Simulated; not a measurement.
# CuOs2: a trial structure relaxed, part 2 of 2

Where does this trial cell of CuOs2 go when cell and atoms are let free?

DFT PBE, scalar-relativistic, plane waves, PAW. Earlier steps stand in the parts before.

## 4. Final relaxation

The end of the coarse run is made exact in the group found at a tolerance of 0.06 Å and reduced to its primitive cell.

The input, input.yaml:

```yaml
crystal:
  lattice:
    - [0.0, 2.8334943867, 2.8334943867]
    - [2.8334943867, 0.0, 2.8334943867]
    - [2.8334943867, 2.8334943867, 0.0]
  atoms:
    - { symbol: Cu, position: [0.0, 0.0, 0.0] }
    - { symbol: Os, position: [0.25, 0.25, 0.25] }
    - { symbol: Os, position: [0.75, 0.75, 0.75] }
basis:
  ecutwfc: 420
kpoints:
  mp_grid: { grid: [14, 14, 14] }
hamiltonian:
  xc: pbe
scf:
  occupations: { method: gaussian, width: 0.1 }
output:
  forces: true
  stress: true
  eigenvalues: true
  write_density: true
  write_potential: true
  elf: true
  volumetric_format: npy
relax:
  adjacent_minimum: "off"
  f_tol: 0.01
  max_steps: 80
  cell: { stress_tol: 0.05 }
```

The run is started by

```sh
$ dft run input.yaml --threads 1 --pin off --max-ram 2048MiB --backend cpu --events-out ev --progress --plain --runs-dir out
```

Standard output:

```text
Warning: RAYON_NUM_THREADS=1 ignored (pool sized by the plan → 1); use --threads N
Engine: dft, x86_64-unknown-linux-gnu
Pseudopotentials: kind: paw
Pseudopotential: Cu, paw, valence charge 19, recommended cutoff 420 eV (normal), Cu.paw
Pseudopotential: Os, paw, valence charge 16, recommended cutoff 420 eV (normal), Os.paw
Functional definition: PBE
  parameter kappa = 0.804
  parameter beta = 0.06672455060314922
  exchange = pbe_x(kappa = kappa, mu = beta*pi^2/3)
  correlation = pbe_c(beta = beta)
Crystal: 3 atoms, lattice volume = 45.498 Å³
Basis set: ecut = 420 eV, 893 PW (Γ), exchange–correlation on 54×54×54 points (8 copies of the dense FFT grid, shifted against one another)
Bands: 31, of which v1, the nominal top of the filled ones, is band 26 counted from 1 (25 counted from 0)
Symmetry: 48 space group operations
Space group: Fm-3m (ITA 225), of the structure as read, at distance tolerance 3.6e-5 Å
k-points: 104 of 2744
Non-local potential: Cu, projectors of the file, l = 0: 3, l = 1: 2, l = 2: 3, l = 3: 1
Non-local potential: Os, projectors of the file, l = 0: 3, l = 1: 2, l = 2: 2, l = 3: 1
PAW form: soft (Blöchl's): semilocal exchange-correlation on the pseudo side does not see the compensation charge
PAW one-centre angular grid: Cu, 590 points (default); XC on 64 Gauss nodes
PAW one-centre angular grid: Os, 590 points (default); XC on 64 Gauss nodes
Initial density: superposition of atomic densities (neutral atoms: chi_scale 0, normalization atom), corrected by the library's trained network
Initial wavefunctions: pseudopotential atomic-orbital guess
Functional: x = pbe(κ = 0.804, μ = 0.2195149727645171), c = pbe(β = 0.06672455060314922)
SCF iter   1: F=—  HF=-29390.577950 eV  |F-HF|=—  |Δ(HF+E_count)|=         —  Δρ=3.31e-3  dr2=3.37e-3  ethr=1.77e-3  ⟨swp⟩=5.5  Hψ=10889  notcnv=0
preconditioner: auto → Kerker (q_TF=auto, 2.781 Å⁻¹)  [metal: Δε(μ)=0.013 eV  Ē_g=6.455 eV  σ=0.100 eV  W_gap=0.07  n_scr=14 (ndim 8)  ℏωp=28.6 eV  f_vac=0.006  D(μ)=3.39/eV (n_scr^D=26)]
SCF iter   2: F=—  HF=-29390.579072 eV  |F-HF|=—  |Δ(HF+E_count)|=   1.12e-3  Δρ=1.97e-3  dr2=1.05e-3  ethr=6.61e-6  ⟨swp⟩=2.0  Hψ=5995  notcnv=0
SCF iter   3: F=—  HF=-29390.579602 eV  |F-HF|=—  |Δ(HF+E_count)|=   5.30e-4  Δρ=3.54e-4  dr2=4.11e-5  ethr=2.05e-6  ⟨swp⟩=2.0  Hψ=4539  notcnv=0
SCF iter   4: F=—  HF=-29390.579610 eV  |F-HF|=—  |Δ(HF+E_count)|=   8.09e-6  Δρ=1.44e-4  dr2=6.62e-6  ethr=8.05e-8  ⟨swp⟩=2.0  Hψ=4265  notcnv=0
SCF iter   5: F=—  HF=-29390.579614 eV  |F-HF|=—  |Δ(HF+E_count)|=   3.61e-6  Δρ=5.32e-5  dr2=1.46e-6  ethr=1.30e-8  ⟨swp⟩=2.0  Hψ=4386  notcnv=0
SCF iter   6: F=—  HF=-29390.579615 eV  |F-HF|=—  |Δ(HF+E_count)|=   6.18e-7  Δρ=4.74e-5  dr2=8.48e-7  ethr=2.86e-9  ⟨swp⟩=2.0  Hψ=5750  notcnv=0
SCF iter   7: F=—  HF=-29390.579615 eV  |F-HF|=—  |Δ(HF+E_count)|=   1.55e-8  Δρ=1.51e-5  dr2=1.60e-7  ethr=1.66e-9  ⟨swp⟩=2.2  Hψ=3806  notcnv=0
SCF iter   8: F=-29390.579615 eV  HF=-29390.579615 eV  |F-HF|=5.73e-9  |Δ(HF+E_count)|=   3.29e-8  Δρ=3.50e-6  dr2=1.16e-8  ethr=1.96e-10  ⟨swp⟩=9.7  Hψ=19384  notcnv=0
SCF 1 converged in 8 iterations: F = -29390.579615 eV  dr2 = 1.16e-8
relax step   1: F+E_penalty+E_count = -29390.57961469 eV  Δ(F+E_penalty+E_count) = +0.000e0 eV  max|allowed force component| = 2.236e-17 eV/Å  Δτ_max = 0.0000 Å  P = +0.212 GPa  Ω = 45.498 Å³  (8 SCF iters, dr2 threshold 1.00e-7 eV, accepted)
Crystal: 3 atoms, lattice volume = 45.555 Å³
Initial density: handed on by an earlier stage of this run
Initial wavefunctions: those handed on with the density
iter 1 solved again at ethr=1.34e-7 eV; its pass at ethr=3.10e-3 eV (dr2=6.81e-5 eV) is discarded
SCF iter   1: F=—  HF=-29390.579618 eV  |F-HF|=—  |Δ(HF+E_count)|=         —  Δρ=4.44e-4  dr2=6.91e-5  ethr=1.34e-7  ⟨swp⟩=2.8  Hψ=13265  notcnv=0
preconditioner: auto → Kerker (q_TF=auto, 2.780 Å⁻¹)  [metal: Δε(μ)=0.013 eV  Ē_g=6.434 eV  σ=0.100 eV  W_gap=0.07  n_scr=14 (ndim 8)  ℏωp=28.6 eV  f_vac=0.003  D(μ)=3.42/eV (n_scr^D=50)]
SCF iter   2: F=—  HF=-29390.579609 eV  |F-HF|=—  |Δ(HF+E_count)|=   8.74e-6  Δρ=8.83e-5  dr2=4.21e-6  ethr=1.34e-7  ⟨swp⟩=1.6  Hψ=3359  notcnv=0
SCF iter   3: F=—  HF=-29390.579608 eV  |F-HF|=—  |Δ(HF+E_count)|=   1.03e-6  Δρ=5.13e-5  dr2=1.44e-6  ethr=8.25e-9  ⟨swp⟩=2.0  Hψ=3665  notcnv=0
iter 4 did not close the SCF: its close was put off for the readings that it lacked (scf_convergence_deferred on its scf_iter line)
SCF iter   4: F=-29390.579608 eV  HF=-29390.579608 eV  |F-HF|=2.49e-8  |Δ(HF+E_count)|=   1.07e-7  Δρ=1.26e-5  dr2=3.78e-8  ethr=2.82e-9  ⟨swp⟩=2.0  Hψ=4096  notcnv=0
iter 5 did not close the SCF: its close was put off for the readings that it lacked (scf_convergence_deferred on its scf_iter line)
SCF iter   5: F=-29390.579608 eV  HF=-29390.579608 eV  |F-HF|=3.28e-9  |Δ(HF+E_count)|=   4.86e-8  Δρ=3.39e-6  dr2=4.79e-9  ethr=7.42e-11  ⟨swp⟩=2.0  Hψ=5793  notcnv=0
SCF iter   6: F=-29390.579608 eV  HF=-29390.579608 eV  |F-HF|=3.20e-10  |Δ(HF+E_count)|=  8.73e-11  Δρ=1.37e-6  dr2=9.09e-10  ethr=9.39e-12  ⟨swp⟩=5.5  Hψ=17198  notcnv=0
SCF 2 converged in 6 iterations: F = -29390.579608 eV  dr2 = 9.09e-10
relax step   2: F+E_penalty+E_count = -29390.57960813 eV  Δ(F+E_penalty+E_count) = +6.562e-6 eV  max|allowed force component| = 8.327e-17 eV/Å  Δτ_max = 0.0000 Å  P = -0.090 GPa  Ω = 45.555 Å³  energy of the carried Pulay correction = -2.795e-5 eV  (6 SCF iters, dr2 threshold 1.12e-7 eV, accepted)
Crystal: 3 atoms, lattice volume = 45.538 Å³
iter 1 solved again at ethr=1.17e-8 eV; its pass at ethr=3.10e-3 eV (dr2=5.97e-6 eV) is discarded
SCF iter   1: F=—  HF=-29390.579623 eV  |F-HF|=—  |Δ(HF+E_count)|=         —  Δρ=1.31e-4  dr2=6.08e-6  ethr=1.17e-8  ⟨swp⟩=2.8  Hψ=13272  notcnv=0
preconditioner: auto → Kerker (q_TF=auto, 2.780 Å⁻¹)  [metal: Δε(μ)=0.013 eV  Ē_g=6.435 eV  σ=0.100 eV  W_gap=0.07  n_scr=14 (ndim 8)  ℏωp=28.6 eV  f_vac=0.003  D(μ)=3.42/eV (n_scr^D=50)]
SCF iter   2: F=—  HF=-29390.579621 eV  |F-HF|=—  |Δ(HF+E_count)|=   1.81e-6  Δρ=2.63e-5  dr2=3.80e-7  ethr=1.17e-8  ⟨swp⟩=1.5  Hψ=3322  notcnv=0
SCF iter   3: F=—  HF=-29390.579621 eV  |F-HF|=—  |Δ(HF+E_count)|=   9.21e-8  Δρ=1.51e-5  dr2=1.27e-7  ethr=7.44e-10  ⟨swp⟩=2.0  Hψ=3673  notcnv=0
iter 4 did not close the SCF: its close was put off for the readings that it lacked (scf_convergence_deferred on its scf_iter line)
SCF iter   4: F=-29390.579621 eV  HF=-29390.579621 eV  |F-HF|=1.93e-9  |Δ(HF+E_count)|=   9.59e-9  Δρ=3.62e-6  dr2=2.80e-9  ethr=2.50e-10  ⟨swp⟩=2.0  Hψ=4100  notcnv=0
iter 5 did not close the SCF: its close was put off for the readings that it lacked (scf_convergence_deferred on its scf_iter line)
SCF iter   5: F=-29390.579621 eV  HF=-29390.579621 eV  |F-HF|=2.07e-10  |Δ(HF+E_count)|=   4.39e-9  Δρ=8.59e-7  dr2=1.96e-10  ethr=5.49e-12  ⟨swp⟩=2.0  Hψ=5816  notcnv=0
SCF iter   6: F=-29390.579621 eV  HF=-29390.579621 eV  |F-HF|=2.55e-11  |Δ(HF+E_count)|=  2.18e-11  Δρ=3.18e-7  dr2=4.29e-11  ethr=1.00e-12  ⟨swp⟩=4.8  Hψ=15724  notcnv=0
SCF 3 converged in 6 iterations: F = -29390.579621 eV  dr2 = 4.29e-11
relax step   3: F+E_penalty+E_count = -29390.57962112 eV  Δ(F+E_penalty+E_count) = -1.299e-5 eV  max|allowed force component| = 1.727e-16 eV/Å  Δτ_max = 0.0000 Å  P = -0.000 GPa  Ω = 45.538 Å³  energy of the carried Pulay correction = -1.964e-5 eV  (6 SCF iters, dr2 threshold 2.00e-8 eV, accepted)
Initial wavefunctions: pseudopotential atomic-orbital guess (no wavefunctions were taken with the density)
iter 1 solved again at ethr=6.51e-8 eV; its pass at ethr=3.10e-3 eV (dr2=3.32e-5 eV) is discarded
SCF iter   1: F=—  HF=-29390.579641 eV  |F-HF|=—  |Δ(HF+E_count)|=         —  Δρ=2.27e-6  dr2=7.89e-10  ethr=6.51e-8  ⟨swp⟩=3.8  Hψ=20165  notcnv=0
eigensolver tolerance schedule: the retry pair's looser diagonalisation over-reported the residual by 42046.05 of it (diagonalisation noise at 7.51 of the residual, at the tolerance the schedule requests for it); recorded, not acted on — ethr = c·dr2/N_el stays at c = 1.0e-1
SCF iter   2: F=—  HF=-29390.579639 eV  |F-HF|=—  |Δ(HF+E_count)|=   1.27e-6  Δρ=1.23e-6  dr2=2.19e-10  ethr=1.55e-12  ⟨swp⟩=3.9  Hψ=8387  notcnv=0
SCF iter   3: F=—  HF=-29390.579639 eV  |F-HF|=—  |Δ(HF+E_count)|=  1.09e-11  Δρ=6.54e-7  dr2=6.94e-11  ethr=1.00e-12  ⟨swp⟩=1.0  Hψ=3224  notcnv=0
iter 4 did not close the SCF: its close was put off for the readings that it lacked (scf_convergence_deferred on its scf_iter line)
SCF iter   4: F=-29390.579639 eV  HF=-29390.579639 eV  |F-HF|=7.28e-12  |Δ(HF+E_count)|=  7.28e-12  Δρ=1.48e-7  dr2=1.15e-11  ethr=1.00e-12  ⟨swp⟩=1.0  Hψ=3224  notcnv=0
iter 5 did not close the SCF: its close was put off for the readings that it lacked (scf_convergence_deferred on its scf_iter line)
SCF iter   5: F=-29390.579639 eV  HF=-29390.579639 eV  |F-HF|=7.28e-12  |Δ(HF+E_count)|=  7.28e-12  Δρ=5.96e-8  dr2=3.15e-12  ethr=1.00e-12  ⟨swp⟩=1.0  Hψ=3224  notcnv=0
iter 6 did not close the SCF: its close was put off for the readings that it lacked (scf_convergence_deferred on its scf_iter line)
SCF iter   6: F=-29390.579639 eV  HF=-29390.579639 eV  |F-HF|=1.46e-11  |Δ(HF+E_count)|=  7.28e-12  Δρ=3.50e-8  dr2=5.69e-13  ethr=1.00e-12  ⟨swp⟩=1.0  Hψ=3224  notcnv=0
iter 7 did not close the SCF: its close was put off for the readings that it lacked (scf_convergence_deferred on its scf_iter line)
SCF iter   7: F=-29390.579639 eV  HF=-29390.579639 eV  |F-HF|=7.28e-12  |Δ(HF+E_count)|=    0.00e0  Δρ=1.10e-8  dr2=8.67e-14  ethr=1.00e-12  ⟨swp⟩=1.0  Hψ=3224  notcnv=0
SCF iter   8: F=-29390.579639 eV  HF=-29390.579639 eV  |F-HF|=0.00e0  |Δ(HF+E_count)|=    0.00e0  Δρ=2.43e-9  dr2=2.14e-15  ethr=1.00e-12  ⟨swp⟩=3.0  Hψ=10510  notcnv=0
SCF 4 converged in 8 iterations: F = -29390.579639 eV  dr2 = 2.14e-15
relax step   4: F+E_penalty+E_count = -29390.57963941 eV  Δ(F+E_penalty+E_count) = -1.829e-5 eV  max|allowed force component| = 1.449e-16 eV/Å  Δτ_max = 0.0000 Å  P = -0.001 GPa  Ω = 45.538 Å³  stress off target by 5.17e-4 GPa  SCF on the basis re-selected at this cell (its energy is not comparable with the rows above)  (8 SCF iters)
basis re-selected at this cell: Δ(F+E_penalty+E_count) = -1.829e-5 eV, ΔP = -0.000 GPa vs the last step (what re-selecting the basis moved, of the pressure what is left beyond the Pulay correction that the steps carried, after the strain that the cell walked since its last selection, with what the two solves' SCF thresholds leave and, on support functions, any second-order correction that the steps lacked; it is no measure of the basis error at this ecutwfc). This SCF's stress stands 5.17e-4 GPa from its target on what of the cell is left free (relax.cell.stress_tol is 5.00e-2 GPa) and its largest allowed force component is 1.45e-16 eV/Å (relax.f_tol is 1.00e-2 eV/Å): within both
SCF converged after 8 iterations
Free energy (F): -29390.579639 eV
Harris-Foulkes:  -29390.579639 eV  (|F-HF|=0.00e0)
Internal energy: -29390.562548 eV  (E = F + TS)
E sigma→0 (E₀):  -29390.571093 eV
Entropy (-TS):   -0.017092 eV (-5.697 meV/atom)
Fermi energy:    19.538603 eV
--- Per-component energies (eV) ---
  E_band       = -641.642532
  E_kinetic    = 1421.540454
  E_local      = -6811.563464  (includes V_loc(G=0)·N_el)
  E_nonlocal   = 374.363421
  E_hartree    = 2952.727714
  E_xc         = -621.935491
  E_vxc        = -682.218713  (∫ρ·V_xc dr)
  E_paw        = -19674.730094  (= ΣΔE_a)
  E_vpaw       = -849.219803  (= ΣTr[D̂ρ^β])
  E_aug_tail   = 0.000144  (compensation charges beyond the density's cutoff)
  E_ewald      = -7030.965233
  E_smearing   = -0.017092  (= −TS)
  E_closure    = 0.000000  (closes the sum)
  Σ components = -29390.579639   (vs F -29390.579639, Δ=0.00e0)
--- Forces (eV/Å), atoms counted from 1 ---
  atom   1  Cu    -0.00000000     0.00000000    -0.00000000
  atom   2  Os     0.00000000     0.00000000     0.00000000
  atom   3  Os    -0.00000000    -0.00000000    -0.00000000
  max |Σ_I F_I| component: 9.25e-17 eV/Å
--- Stress (GPa, compression-positive) ---
       -0.000517      -0.000000      -0.000000
       -0.000000      -0.000517      -0.000000
       -0.000000      -0.000000      -0.000517
  P = ⅓ Tr σ = -0.0005 GPa (-0.005 kbar)
--- Band table (eV; the first three rows and the last of 104) ---
  k-point 0: bands = ["-94.3048", "-66.4828", "-66.4299", "-51.6502", "-51.6502", "-51.6502", "-26.0213", "-26.0213", "-26.0213", "-25.7347", "-25.7347", "-25.7347", "10.2066", "13.8153", "13.8153", "15.0468", "15.0468", "15.0468", "15.1735", "15.1735", "15.1735", "17.3736", "17.3736", "20.8061", "20.8061", "20.8061", "22.2681", "22.2681", "26.9061", "27.7246", "27.7246"]
  k-point 1: bands = ["-94.3048", "-66.4821", "-66.4305", "-51.6502", "-51.6502", "-51.6501", "-26.0181", "-26.0179", "-26.0179", "-25.7392", "-25.7385", "-25.7385", "10.2992", "13.8572", "13.8572", "14.8769", "15.0109", "15.0109", "15.2501", "15.2501", "15.3421", "17.3800", "17.3800", "20.6692", "20.7409", "20.7409", "22.0811", "22.0811", "26.9268", "27.0801", "27.8735"]
  k-point 2: bands = ["-94.3048", "-66.4802", "-66.4325", "-51.6502", "-51.6502", "-51.6501", "-26.0086", "-26.0077", "-26.0077", "-25.7521", "-25.7495", "-25.7495", "10.5727", "13.9794", "13.9794", "14.6912", "14.9611", "14.9611", "15.4191", "15.4191", "15.5199", "17.4018", "17.4018", "20.2958", "20.5468", "20.5468", "21.5991", "21.5991", "25.4488", "27.4899", "28.2218"]
  k-point 103: bands = ["-94.3048", "-66.4583", "-66.4543", "-51.6504", "-51.6500", "-51.6497", "-26.0844", "-26.0726", "-25.9218", "-25.8441", "-25.6944", "-25.6869", "13.8150", "13.8182", "13.9146", "14.5267", "14.9065", "15.6019", "15.6504", "16.3335", "16.7848", "17.3386", "17.6493", "19.0719", "19.3479", "19.6586", "19.7603", "20.6068", "20.8621", "23.3384", "23.3793"]
--- Relaxed structure (3 steps of the walk, 3 accepted, 1 SCFs on fresh bases) ---
  F+E_penalty+E_count = -29390.57963941 eV   max|allowed force component| = 1.449e-16 eV/Å   (the final SCF, on the basis selected at the relaxed cell)
  cell:  # Å, volume = 45.5380 Å³
    - [2.8343006932981717e-34, 2.834314179279181, 2.834314179279181]
    - [2.834314179279181, 3.6941447238493025e-34, 2.834314179279181]
    - [2.834314179279181, 2.834314179279181, 2.197379189186223e-34]
  atoms:
    - { symbol: Cu, position: [-1.2739790690377725e-35, 1.9829232068842498e-35, 1.1795761045182937e-35] }
    - { symbol: Os, position: [0.25, 0.25, 0.25] }
    - { symbol: Os, position: [0.75, 0.75, 0.75] }
```

It took 15 s on 1 thread of Intel Xeon 6975P-C (Granite Rapids), shared host; peak memory 0.51 GiB.

The steps of the relaxation:

| step | energy from step 1 (eV/cell) | largest force component (eV/Å) | pressure (GPa) | volume (Å³) |
| --- | --- | --- | --- | --- |
| 1 | 0.0000 | 0.0000 | 0.21 | 45.50 |
| 2 | 0.0000 | 0.0000 | -0.09 | 45.55 |
| 3 | 0.0000 | 0.0000 | 0.00 | 45.54 |
| 4 | 0.0000 | 0.0000 | 0.00 | 45.54 |

Step 1 is the start. Step 4 repeats the geometry before it on a plane-wave basis chosen anew for that cell, so its energy need not be comparable with the rows above.

Lengths and angles in the start's conventional setting:

|  | before | after | change |
| --- | --- | --- | --- |
| a (Å) | 5.667 | 5.669 | 0.0 % |
| b (Å) | 5.667 | 5.669 | 0.0 % |
| c (Å) | 5.667 | 5.669 | 0.0 % |
| volume (Å³/atom) | 15.17 | 15.18 | +0.1 % |
| shortest distance (Å) | 2.454 | 2.455 | 0.0 % |
| space group (0.01 Å) | Fm-3m | Fm-3m | same |

Forces and stress were held to the start's 48 operations: a distortion of lower symmetry was not tested.

The maps below are laid out on this run's own conventional cell (a, b, c = 5.669, 5.669, 5.669 Å).

Density in a lattice plane of the grid's cell (edges 5.67 and 5.67 Å, at 0.250 of the third edge), which holds Os.

Values in e/Å³, 12 rows by 12 columns:
```
0.22 0.30 0.65 1.04 0.64 0.30 0.22 0.30 0.65 1.04 0.64 0.30
0.32 0.65 3.36 6.02 3.36 0.64 0.32 0.65 3.36 6.02 3.36 0.64
0.38 1.04 6.02 7.92 6.02 1.04 0.38 1.04 6.02 7.92 6.02 1.04
0.32 0.64 3.36 6.02 3.36 0.65 0.32 0.64 3.36 6.02 3.36 0.65
0.22 0.30 0.64 1.04 0.65 0.30 0.22 0.30 0.64 1.04 0.65 0.30
0.19 0.22 0.32 0.38 0.32 0.22 0.19 0.22 0.32 0.38 0.32 0.22
0.22 0.30 0.65 1.04 0.64 0.30 0.22 0.30 0.65 1.04 0.64 0.30
0.32 0.65 3.36 6.02 3.36 0.64 0.32 0.65 3.36 6.02 3.36 0.64
0.38 1.04 6.02 7.92 6.02 1.04 0.38 1.04 6.02 7.92 6.02 1.04
0.32 0.64 3.36 6.02 3.36 0.65 0.32 0.64 3.36 6.02 3.36 0.65
0.22 0.30 0.64 1.04 0.65 0.30 0.22 0.30 0.64 1.04 0.65 0.30
0.19 0.22 0.32 0.38 0.32 0.22 0.19 0.22 0.32 0.38 0.32 0.22
```
Columns run along the first of these edges and rows up along the second, over one cell in 12 and 12 even steps from the bottom left corner. Atoms in the plane (fractional): Os at (0.25, 0.25), Os at (0.75, 0.75), Os at (0.25, 0.75), Os at (0.75, 0.25).

ELF in the same plane.

Ten even steps from '0' (0.23) to '9' (0.69):
```
001111111110001111111110
110013431001110013431001
211378987311211378987311
322698789622322698789622
322796369722322796369722
322698789622322698789622
211378987311211378987311
110013431001110013431001
001111111110001111111110
001233333210001233333210
001111111110001111111110
110013431001110013431001
211378987311211378987311
322698789622322698789622
322796369722322796369722
322698789622322698789622
211378987311211378987311
110013431001110013431001
001111111110001111111110
001233333210001233333210
```
Columns run along the first of these edges and rows up along the second, over one cell in 24 and 20 even steps from the bottom left corner. Atoms in the plane (fractional): Os at (0.25, 0.25), Os at (0.75, 0.75), Os at (0.25, 0.75), Os at (0.75, 0.25).

Both are smooth fields of the valence electrons: close to the nuclei they are not physical.

## 5. A further run, with the input changed

The input, input.yaml:

```yaml
crystal:
  lattice:
    - [0.0, 2.8343141793, 2.8343141793]
    - [2.8343141793, 0.0, 2.8343141793]
    - [2.8343141793, 2.8343141793, 0.0]
  atoms:
    - { symbol: Cu, position: [0.0, 0.0, 0.0] }
    - { symbol: Os, position: [0.25, 0.25, 0.25] }
    - { symbol: Os, position: [0.75, 0.75, 0.75] }
basis:
  ecutwfc: 420
kpoints:
  mp_grid: { grid: [14, 14, 14] }
hamiltonian:
  xc: lda+u
scf:
  occupations: { method: gaussian, width: 0.1 }
  max_iter: 50
output:
  forces: true
  eigenvalues: true
  stress: true
```

The run is started by

```sh
$ dft run input.yaml --threads 1 --pin off --max-ram 2048MiB --backend cpu --events-out ev --progress --plain --runs-dir out
```

Standard output:

```text
Error: YAML parse error: error: line 15 column 7: hamiltonian.xc: unknown variant `lda+u`, expected one of `lda`, `lda-pw`, `pw92`, `pbe`, `pbesol`, `rpbe`, `revpbe`, `blyp`, `pbe0`, `revpbe0`, `b3lyp`, `b3lyp5`, `hse06`, `wpbeh`, `hiss`, `lc_wpbe`, `cam_b3lyp`, `hf`, `r2scan`, `r2scanh`, `r2scan0`, `r2scan50`
  --> <input>:15:7
   |
13 |   mp_grid: { grid: [14, 14, 14] }
14 | hamiltonian:
15 |   xc: lda+u
   |       ^ hamiltonian.xc: unknown variant `lda+u`, expected one of `lda`, `lda-pw`, `pw92`, `pbe`, `pbesol`, `rpbe`, `revpbe`, `blyp`, `pbe0`, `revpbe0`, `b3lyp`, `b3lyp5`, `hse06`, `wpbeh`, `hiss`, `lc_wpbe`, `cam_b3lyp`, `hf`, `r2scan`, `r2scanh`, `r2scan0`, `r2scan50`
16 | scf:
17 |   occupations: { method: gaussian, width: 0.1 }
   |
```

It took 0.02 s on 1 thread of Intel Xeon 6975P-C (Granite Rapids), shared host; peak memory 0.032 GiB.

## 6. What went wrong

Nothing was computed: the input was turned down at the start. Its message: «line 15 column 7: hamiltonian.xc: unknown variant `lda+u`, expected one of `lda`, `lda-pw`, `pw92`, `pbe`, `pbesol`, `rpbe`, `revpbe`, `blyp`, ...»

The suspect setting: hamiltonian.xc is lda+u. The method's name matches nothing in the program's list.

Fix: set hamiltonian.xc to pbe. Any name on the list would pass the check; a listed functional of a like name need not be the same functional.

## 7. What came out

What follows sums up all 2 parts. Changes of volume or cell count from the first structure of part 1.

| quantity | value |
| --- | --- |
| symmetry at the end (tolerance 0.05 Å) | space group Fm-3m (No. 225) |
| conventional cell | a = 5.669 Å, b = 5.669 Å, c = 5.669 Å, α = 90.00°, β = 90.00°, γ = 90.00° |
| volume | 15.18 Å³/atom |
| energy over the elements | +1.23 eV/atom |
| gap on the mesh | none (metal) |

In words: The space group Fm-3m (No. 225) is kept, and the volume per atom grows by 20.8 % from the first guess. With a positive formation energy it can't be a ground state. No finished test with a distortion of lower symmetry is shown, so the end may be a saddle point. Spin-orbit coupling is left out for Os.
